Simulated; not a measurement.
# GaP: the cost of one run

Program: an electronic-structure code. Level of theory: DFT PBE+D3(BJ), scalar-relativistic, plane waves, PAW. These are calculated values, not measurements.

3 further runs of the same task are left out: 1 that didn't finish, 2 set aside as unsound or not needed.

## 1. The structure to begin with

It takes space group P3m1 (No. 156, trigonal). Conventional cell: a = 3.886 Å, b = 3.886 Å, c = 28.000 Å, α = 90.00°, β = 90.00°, γ = 120.00°. Ga (site symmetry 3m) has 3 P at 2.29 Å as nearest neighbours. P (site symmetry 3m) has 3 Ga at 2.29 Å as nearest neighbours.

Coordinates:

```
Ga P
1.0
     3.88626    0.00000    0.00000
    -1.94313    3.36560    0.00000
     0.00000    0.00000   28.00000
Ga P
1 1
Cartesian
  0.0000 2.2437 14.2290
  1.9431 1.1219 13.7710
```

## 8. Plan of the scan

Atoms count from 1 in the order of the input.

The upper layer of a bilayer is slid over the lower one; relaxed at each slide: nothing; the origin of the map has P4 above Ga1; the distance between the facing planes is held at 3.86 Å.

- slide of the upper layer along the first cell vector, from P4 above Ga1: 6 values from 0.000 to 0.833, periodic
- slide of the upper layer along the second cell vector, from P4 above Ga1: 6 values from 0.000 to 0.833, periodic

Nothing else is relaxed. Points are written as (first, second).

The two vectors of the plane (Å): (3.881, 0.000, 0.000); (-1.941, 3.361, 0.000).

(The set-up runs are not shown.)

## 9. Point (0/6, 0/6) of the map's two axes

File input.yaml:

```yaml
crystal:
  lattice:
    - [3.8812079124, 0.0, 0.0]
    - [-1.9406039562, 3.3612246495, 0.0]
    - [0.0, 0.0, 18.2936097546]
  atoms:
    - { symbol: Ga, position: [0.3333333333, 0.6666666667, 0.2676784376] }
    - { symbol: P, position: [0.6666666667, 0.3333333333, 0.2459875367] }
    - { symbol: Ga, position: [0.6666666667, 0.3333333333, 0.5003719811] }
    - { symbol: P, position: [0.3333333333, 0.6666666667, 0.4786810802] }
basis:
  ecutwfc: 420
kpoints:
  mp_grid: { grid: [9, 9, 1] }
hamiltonian:
  xc: pbe
  pseudopotentials: { kind: paw, paw: { folder: soft_1 } }
  dispersion: d3bj
scf:
  occupations: { method: gaussian, width: 0.05 }
output:
  forces: true
  eigenvalues: true
efield:
  axis: 3
  dipole_correction: true
  ramp_width: 0.04
```

On the command line:

```
dft run input.yaml --threads 1 --pin off --max-ram 3072MiB --backend cpu --events-out ev --progress --plain --runs-dir out
```

**Question.** How long does this run take on 1 thread of Intel Xeon 6975P-C (Granite Rapids), shared host, and how much memory does it need?

About 5.4 s, with a peak of 0.45 GiB.
